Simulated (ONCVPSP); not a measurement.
# Fr: generating and testing an ONCV potential

Aim: build the potential from the settings below, then test how well it stands in for the atom: other configurations, scattering, ghost states and the plane-wave cutoff that it needs.

The numbers are computed with ONCVPSP 4.0.1 (PBEsol, scalar-relativistic, spin-unpolarised reference atom).

## Step 1: Settings

Typed settings, in words:

```json
{
 "element": "francium (Fr, Z = 87)",
 "type": "optimised norm-conserving Vanderbilt (ONCV)",
 "frozen core": "[Xe] 4f14 5d10 6s2",
 "valence charge": "7",
 "reference configuration": "6p6 7s1",
 "partial waves": "7s: rc 4.00 bohr, ncon 5, nbas 10, qcut 2.1 1/bohr, 2 projectors, debl 1.7 Ha; 6p: rc 3.70 bohr, ncon 4, nbas 8, qcut 4.2 1/bohr, 2 projectors, debl 2.4 Ha; d scattering state at 0.22 Ha: rc 4.10 bohr, ncon 4, nbas 9, qcut 2.3 1/bohr, 1 projector",
 "local potential": "polynomial inside 2.90 bohr (lpopt 5, dvloc0 1 Ha)",
 "core correction": "not asked for"
}
```

## Step 2: The generation run

Contents of Fr.dat:

```
# ATOM AND REFERENCE CONFIGURATION
# atsym  z   nc   nv     iexc    psfile
  Fr 87.00   14    2  -116133      upf
#
#   n    l    f
    1    0    2.00
    2    0    2.00
    2    1    6.00
    3    0    2.00
    3    1    6.00
    3    2   10.00
    4    0    2.00
    4    1    6.00
    4    2   10.00
    4    3   14.00
    5    0    2.00
    5    1    6.00
    5    2   10.00
    6    0    2.00
    6    1    6.00
    7    0    1.00
#
# PSEUDOPOTENTIAL AND OPTIMIZATION
# lmax
    2
#
#   l,   rc,      ep,       ncon, nbas, qcut
    0    4.00    0.00    5   10    2.10
    1    3.70    0.00    4    8    4.20
    2    4.10    0.22    4    9    2.30
#
# LOCAL POTENTIAL
# lloc, lpopt,  rc(5),   dvloc0
    4    5    2.90    1.00
#
# VANDERBILT-KLEINMAN-BYLANDER PROJECTORs
# l, nproj, debl
    0    2    1.70
    1    2    2.40
    2    1    2.50
#
# MODEL CORE CHARGE
# icmod, fcfact, rcfact
    0    0.00    0.00
#
# LOG DERIVATIVE ANALYSIS
# epsh1, epsh2, depsh
   -2.00    5.00    0.02
#
# OUTPUT GRID
# rlmax, drl
    6.00    0.01
#
# TEST CONFIGURATIONS
# ncnf
    4
# nvcnf
#   n    l    f
    2
    6    1    6.00
    7    0    0.00
#
    2
    6    1    6.00
    7    0    0.50
#
    3
    6    1    6.00
    7    0    0.00
    7    1    1.00
#
    2
    6    1    5.00
    7    0    1.00
#
```

On the command line:

```
$ oncvpsp.x < Fr.dat > Fr.out
```

Output in Fr.out (without the consistency checks and plot data):

```text
ONCVPSP  (Optimized Norm-Conservinng Vanderbilt PSeudopotential)
scalar-relativistic version 4.0.1

#   n    l    f        energy (Ha)
    1    0    2.00    -3.7258929E+03
    2    0    2.00    -6.8161316E+02
    2    1    6.00    -5.7597133E+02
    3    0    2.00    -1.6812709E+02
    3    1    6.00    -1.3837012E+02
    3    2   10.00    -1.1037925E+02
    4    0    2.00    -4.0662511E+01
    4    1    6.00    -3.0927027E+01
    4    2   10.00    -2.0402502E+01
    4    3   14.00    -8.9750435E+00
    5    0    2.00    -8.1506278E+00
    5    1    6.00    -5.2736654E+00
    5    2   10.00    -2.1173089E+00
    6    0    2.00    -1.0485650E+00
    6    1    6.00    -4.4997080E-01
    7    0    1.00    -7.9745428E-02

Reference configufation results
  iterations    26
  all-electron total energy (Ha)   -2.42524199D+04

Begin loop to  construct optimized pseudo wave functions
and semi-local pseudopoentials for all angular momenta

   Wellstate for l =  0  n = 10
     eigenvalue =   1.6203
     asymptotic potential =   2.1203
     half-point radius =  7.3431

Calculating optimized projector #   1

 for l=   0

    Fraction of norm inside rc  0.229285
    Optimizing pswf for qcut=   2.10 a_B^-1,  ecut=   2.21 Ha
    Residual kinetic energy error=  8.12D-05 Ha

    Energy error per electron        Cutoff
         Ha          eV             Ha
         0.01000     0.27211        0.41
         0.00100     0.02721        0.94
         0.00010     0.00272        1.92
         0.00001     0.00027       16.26

Calculating optimized projector #   2

 for l=   0

    Fraction of norm inside rc  0.200745
    Optimizing pswf for qcut=   2.10 a_B^-1,  ecut=   2.21 Ha
    Residual kinetic energy error=  4.15D-02 Ha

    Energy error per electron        Cutoff
         Ha          eV             Ha
         0.01000     0.27211        3.38
         0.00100     0.02721        9.76
         0.00010     0.00272       22.38
         0.00001     0.00027       25.69

   Wellstate for l =  1  n = 10
     eigenvalue =   1.9500
     asymptotic potential =   2.4500
     half-point radius =  7.1235

Calculating optimized projector #   1

 for l=   1

    Fraction of norm inside rc  0.946387
    Optimizing pswf for qcut=   4.20 a_B^-1,  ecut=   8.81 Ha
    Residual kinetic energy error=  3.12D-09 Ha

    Energy error per electron        Cutoff
         Ha          eV             Ha
         0.01000     0.27211        2.39
         0.00100     0.02721        3.32
         0.00010     0.00272        4.08
         0.00001     0.00027        4.84

Calculating optimized projector #   2

 for l=   1

    Fraction of norm inside rc  0.156613
    Optimizing pswf for qcut=   4.20 a_B^-1,  ecut=   8.81 Ha
    Residual kinetic energy error=  5.27D-06 Ha

    Energy error per electron        Cutoff
         Ha          eV             Ha
         0.01000     0.27211        3.43
         0.00100     0.02721        4.39
         0.00010     0.00272        6.85
         0.00001     0.00027        8.99

WARNING wellstate: moderately localized bound state found for n= 6 l=  2
WARNING scattering state with energy  0.05000000
WARNING will be used for the first projector

   Wellstate for l =  2  n =  7
     eigenvalue =   0.0500
     asymptotic potential =   0.5500
     half-point radius = 29.7290

Calculating optimized projector #   1

 for l=   2

    Fraction of norm inside rc  0.162146
    Optimizing pswf for qcut=   2.30 a_B^-1,  ecut=   2.63 Ha
    Residual kinetic energy error=  1.23D-04 Ha

    Energy error per electron        Cutoff
         Ha          eV             Ha
         0.01000     0.27211        1.18
         0.00100     0.02721        2.02
         0.00010     0.00272        2.87
         0.00001     0.00027       12.09

Construct Vanderbilt / Kleinmman-Bylander projectors

B matrix Hermiticity error, ll=   0
   1   2    3.8905E-05

  Orthonormal projector coefficients  1.9840E+00  3.5124E-01

B matrix Hermiticity error, ll=   1
   1   2   -1.3223E-04

  Orthonormal projector coefficients  5.7462E-01 -4.0445E-01

Pseudoatom total energy  -10.799226

Diagnostic tests using Vanderbilt-Kleinman-Bylander pseudopotentials
  1 or more projectors used as specified by nproj input data

   l    rcore       rmatch      e in        delta e   norm test  slope test

   0   4.0022977   4.1238161  -0.0797454  -0.0000000   1.0000049   1.0000028
   0   4.0022977   4.1238161   1.6202546   0.0000134   1.0000858   1.0000858

   1   3.7028459   3.8152723  -0.4499708   0.0000001   1.0000401   1.0000396
   1   3.7028459   3.8152723   1.9500292   0.0000093   1.0000499   1.0000499

   2   4.1238161   4.2490241   0.0500000   0.0000001   1.0000003   1.0000003

 Testing for bound ghosts
   n   l    E NL Schr. Eq   E Basis Diag.   E Cutoff

   1   0       -0.079745       -0.077851     27.78

   2   1       -0.449971       -0.449970     22.22

   3   2       -0.007573       -0.001281     20.25

 Testing for highly-localized positive-energy ghosts
       l    <radius>/rc     E Basis Diag.   E Cutoff

       0        0.399707        0.824249     27.78  WARNING - GHOST(+)

Test configuration 0

   n   l     f        eae           eps        diff
   1   0  2.0000-3725.89292583
   2   0  2.0000 -681.61315925
   2   1  6.0000 -575.97132875
   3   0  2.0000 -168.12708931
   3   1  6.0000 -138.37012183
   3   2 10.0000 -110.37925153
   4   0  2.0000  -40.66251118
   4   1  6.0000  -30.92702658
   4   2 10.0000  -20.40250219
   4   3 14.0000   -8.97504346
   5   0  2.0000   -8.15062782
   5   1  6.0000   -5.27366543
   5   2 10.0000   -2.11730889
   6   0  2.0000   -1.04856500
   6   1  6.0000   -0.44997080   -0.44997071    9.58D-08
   7   0  1.0000   -0.07974543   -0.07974545   -2.29D-08

    Total energies and differences
      AE_ref= -2.42524199D+04  AE_tst= -2.42524199D+04  dif=  0.00D+00
      PS_ref= -1.07992260D+01  PS_tst= -1.07992260D+01  dif= -1.24D-14
      PSP excitation error=  1.24D-14

Test configuration 1

psatom: WARNING lschvkbb convergence error n,l,iter=   1   0  25
ea(ii),et,emin,emax -1.342736E-01 -1.375400E-01 -1.375400E-01 -1.375400E-01
run_config: WARNING for fully non-local PS atom, stg. 1
 WARNING no output for configuration 2

Test configuration 2

psatom: WARNING lschvkbb convergence error n,l,iter=   1   0  47
ea(ii),et,emin,emax -1.354169E-01 -1.372129E-01 -1.372129E-01 -1.372129E-01
run_config: WARNING for fully non-local PS atom, stg. 1
 WARNING no output for configuration 3

Test configuration 3

psatom: WARNING lschvkbb convergence error n,l,iter=   1   0  25
ea(ii),et,emin,emax -1.342736E-01 -1.375400E-01 -1.375400E-01 -1.375400E-01
run_config: WARNING for fully non-local PS atom, stg. 1
 WARNING no output for configuration 4

Test configuration 4

psatom: WARNING lschvkbb convergence error n,l,iter=   1   0  18
ea(ii),et,emin,emax -1.298086E-01 -1.342789E-01 -1.342789E-01 -1.342789E-01
run_config: WARNING for fully non-local PS atom, stg. 1
 WARNING no output for configuration 5
```

It took 7 s on 1 thread of Intel Xeon Platinum 8259CL at 2.50GHz, shared host.

The projector energies used in the d channel were 0.050 Ha; the program set a typed value aside.

All-electron and pseudo partial waves u(r) = r·R(r), from the program's wave files:

| r (bohr) | 7s AE | 7s PS | 6p AE | 6p PS |
| --- | --- | --- | --- | --- |
| 0.205 | -0.0423 | 0.0002 | 0.0862 | 0.0222 |
| 0.410 | 0.0195 | 0.0009 | 0.0478 | 0.0859 |
| 0.615 | 0.1323 | 0.0036 | -0.3662 | 0.1823 |
| 0.820 | 0.0295 | 0.0104 | -0.2908 | 0.2987 |
| 1.025 | -0.1130 | 0.0224 | 0.0291 | 0.4206 |
| 1.230 | -0.1985 | 0.0393 | 0.3498 | 0.5335 |
| 1.435 | -0.2144 | 0.0605 | 0.5810 | 0.6258 |
| 1.640 | -0.1781 | 0.0860 | 0.7142 | 0.6896 |
| 1.845 | -0.1106 | 0.1164 | 0.7684 | 0.7218 |
| 2.050 | -0.0284 | 0.1517 | 0.7668 | 0.7232 |
| 2.255 | 0.0569 | 0.1899 | 0.7299 | 0.6984 |
| 2.460 | 0.1381 | 0.2285 | 0.6727 | 0.6537 |
| 2.665 | 0.2115 | 0.2662 | 0.6060 | 0.5963 |
| 2.870 | 0.2750 | 0.3031 | 0.5368 | 0.5327 |
| 3.075 | 0.3284 | 0.3397 | 0.4694 | 0.4681 |
| 3.280 | 0.3718 | 0.3751 | 0.4066 | 0.4063 |
| 3.485 | 0.4061 | 0.4067 | 0.3496 | 0.3495 |
| 3.690 | 0.4324 | 0.4324 | 0.2988 | 0.2988 |
| 3.895 | 0.4515 | 0.4515 | 0.2542 | 0.2542 |
| 4.100 | 0.4646 | 0.4646 | 0.2156 | 0.2156 |
| 4.305 | 0.4724 | 0.4724 | 0.1823 | 0.1823 |
| 4.510 | 0.4759 | 0.4759 | 0.1538 | 0.1538 |
| 4.715 | 0.4757 | 0.4757 | 0.1296 | 0.1296 |
| 4.920 | 0.4724 | 0.4724 | 0.1090 | 0.1090 |
| 5.125 | 0.4663 | 0.4663 | 0.0916 | 0.0916 |
| 5.330 | 0.4580 | 0.4580 | 0.0769 | 0.0769 |

## Step 3: The configuration tests of the same run

4 tests gave no usable energy difference (6p6 7s0; 6p6 7s0.5; 6p6 7s0 7p1; 6p5 7s1).

## Step 4: Scattering by logarithmic derivatives

Taken from the files of the generation run. The phase is arctan(r·R′/R) of the radial function R, unwrapped, with energies in Ha. A pole is an energy at which the radial function vanishes at the test radius. The pseudo phase is shifted by a multiple of π to meet the all-electron one at the reference energy. Levels narrower than the energy grid can be missing from the poles. The last column is the largest difference on the grid between −0.5 and +0.5 Ha.

```tsv
channel	radius (bohr)	reference (Ha)	poles AE	poles PS	window around the reference with phases within 0.05 rad (Ha)	largest difference near zero (rad)
s	4.05	-0.08	-1.04, 0.57, 2.67	0.52, 0.85, 2.45, 3.99	-1.0 to 0.7	0.012
p	3.75	-0.45	-0.37, 1.38, 4.10	-0.37, 1.38, 3.78	below 0.2	0.059
d	4.17	0.05	0.28, 1.73, 3.99	0.29, 1.70, 3.60	below 0.7	0.003
```

Phases (rad) along the scan:

| E (Ha) | p AE | p PS | s AE | s PS |
| --- | --- | --- | --- | --- |
| -1.98 | 1.405 | 1.405 | 1.418 | -1.722 |
| -1.62 | 1.380 | 1.380 | 1.394 | -1.743 |
| -1.26 | 1.339 | 1.338 | 1.350 | -1.775 |
| -0.90 | 1.245 | 1.244 | -1.802 | -1.832 |
| -0.54 | -0.138 | -0.142 | -1.960 | -1.973 |
| -0.18 | -1.798 | -1.800 | -2.831 | -2.837 |
| 0.18 | -2.382 | -2.410 | -4.466 | -4.474 |
| 0.54 | -4.226 | -4.245 | -4.701 | -4.720 |
| 0.90 | -4.572 | -4.577 | -4.839 | -7.935 |
| 1.26 | -4.685 | -4.687 | -5.213 | -8.358 |
| 1.62 | -4.763 | -4.764 | -7.435 | -10.576 |
| 1.98 | -4.863 | -4.863 | -7.725 | -10.873 |
| 2.34 | -5.199 | -5.216 | -7.808 | -10.970 |
| 2.70 | -7.351 | -7.417 | -7.858 | -11.079 |
| 3.06 | -7.692 | -7.718 | -7.905 | -13.620 |
| 3.42 | -7.778 | -7.802 | -7.979 | -14.054 |
| 3.78 | -7.824 | -7.854 | -8.249 | -14.114 |
| 4.14 | -7.857 | -7.910 | -10.564 | -14.152 |
| 4.50 | -7.891 | -8.035 | -10.860 | -14.193 |
| 4.86 | -7.933 | -10.193 | -10.930 | -14.273 |

## Step 5: Plane-wave cutoff and ghosts

From the same output: the cutoffs (Ha) at which the residual kinetic energy of the hardest occupied pseudo-wave falls to 1 and 0.1 mHa per electron are 3.3 Ha and 4.1 Ha.

The program's own ghost test: no bound ghost flagged; GHOST(+) flagged for s at 22.4 eV.

Cutoff (Ha) at which the first wave of each channel reaches a given error (Ha per electron):

| error | s | p | d |
| --- | --- | --- | --- |
| 1.0e-02 | 0.4 | 2.4 | 1.2 |
| 3.2e-03 | 0.7 | 2.9 | 1.6 |
| 1.0e-03 | 0.9 | 3.3 | 2.0 |
| 3.2e-04 | 1.3 | 3.7 | 2.4 |
| 1.0e-04 | 1.9 | 4.1 | 2.9 |
| 3.2e-05 | 10.2 | 4.5 | 5.1 |
| 1.0e-05 | 16.3 | 4.8 | 12.1 |

## Step 6: Results

| quantity | value |
| --- | --- |
| cutoffs for 1 and 0.1 mHa per electron, occupied waves | 3.3 Ha and 4.1 Ha |
| bound ghosts | none found |
| GHOST(+) flags | s at 22 eV |
| configuration tests | no usable energy difference |
| largest phase difference near zero energy, channels read | 0.059 rad |
| projector energies reset by the program | d: 0.050 Ha |

What this shows: Of the tests 4 gave no usable energy difference, which is a warning in itself. By its cutoff, 3.3 Ha for the looser tolerance, it is soft on the atom at that tolerance. At the looser tolerance the 6p wave is the slowest; 7s needs 1 Ha. It is free of bound ghosts as far as tested. Near zero energy the largest phase difference among the channels read is 0.06 rad, in the p channel. The program also flags highly localised states, GHOST(+) (s). All of this concerns the isolated atom, not yet a solid.
